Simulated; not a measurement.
**AlIr: one candidate of a structure search**

Aim: relax a trial structure of AlIr and see where it ends.

Method: DFT PBE, scalar-relativistic, plane waves, PAW.

**1. The system as given**

Symmetry: P6/mmm, No. 191, hexagonal system. The conventional cell has a = 4.268 Å, b = 4.268 Å, c = 4.668 Å, α = 90.00°, β = 90.00°, γ = 120.00°. Around Al (site symmetry 6mm) lie 1 Al at 2.12 Å. Ir (site symmetry -6m2) has 3 Ir at 2.46 Å and 6 Al at 2.68 Å as nearest neighbours.

Coordinates:

```
CELL_PARAMETERS angstrom
4.26763 0.00000 0.00000
-2.13382 3.69588 0.00000
0.00000 0.00000 4.66771
ATOMIC_POSITIONS crystal
Al 0.00000 0.00000 0.77238
Al 0.00000 0.00000 0.22762
Ir 0.33333 0.66667 0.00000
Ir 0.66667 0.33333 0.00000
```

The cell is invented: random cell by space group and Wyckoff sites (P6/mmm, No. 191). The dimensions are guesses.

**2. The guess as it stands, on a coarse mesh**

input.yaml

```yaml
crystal:
  lattice:
    - [4.26763288, 0.0, 0.0]
    - [-2.13381644, 3.69587849, 0.0]
    - [0.0, 0.0, 4.66770623]
  atoms:
    - { symbol: Al, position: [0.0, 0.0, 0.7723817] }
    - { symbol: Al, position: [0.0, 0.0, 0.2276183] }
    - { symbol: Ir, position: [0.33333333, 0.66666667, 0.0] }
    - { symbol: Ir, position: [0.66666667, 0.33333333, 0.0] }
basis:
  ecutwfc: 420
kpoints:
  mp_grid: { grid: [6, 6, 4] }
hamiltonian:
  xc: pbe
scf:
  occupations: { method: gaussian, width: 0.1 }
  lower_state_search: "off"
output:
  forces: true
  stress: true
  eigenvalues: true
```

On the command line:

```console
> dft run input.yaml --threads 1 --pin off --max-ram 2560MiB --backend cpu --events-out ev --progress --plain --runs-dir out
```

What it wrote, shortened:

```text
[...]
SCF converged after 6 iterations
Free energy (F): -24944.127368 eV
[...]
E sigma→0 (E₀):  -24944.119684 eV
Entropy (-TS):   -0.015367 eV (-3.842 meV/atom)
Fermi energy:    11.911339 eV
[...]
--- Forces (eV/Å), atoms counted from 1 ---
  atom   1  Al     0.00000000     0.00000000    -5.65782171
  atom   2  Al    -0.00000000    -0.00000000     5.65782171
  atom   3  Ir    -0.00000000    -0.00000000    -0.00000000
  atom   4  Ir     0.00000000     0.00000000     0.00000000
[...]
--- Stress (GPa, compression-positive) ---
        6.556014      -0.000000      -0.000000
       -0.000000       6.556014       0.000000
       -0.000000       0.000000      32.332531
  P = ⅓ Tr σ = 15.1482 GPa (151.482 kbar)
--- Band table (eV; the first three rows and the last of 21) ---
  k-point 0: bands = ["-80.1381", "-80.0165", "-37.6035", "-37.6035", "-36.8819", "-36.8819", "-36.6267", "-36.4490", "1.4757", "6.9042", "6.9042", "7.4144", "8.3759", "8.3759", "8.6910", "8.6910", "10.6335", "10.7584", "10.7584", "11.5099", "12.4568", "13.7151", "16.7342", "16.7342"]
[...]
```

Wall time 4.4 s (1 thread of Intel Xeon at 2.50GHz (Skylake/Cascade Lake), shared host); peak memory 0.36 GiB.

The probe gives pressure 15.1 GPa, largest force 5.66 eV/Å, gap on this mesh none (metal). A guess like this is first relaxed loosely on the coarse mesh.

(Continued in part 2 of 3.)
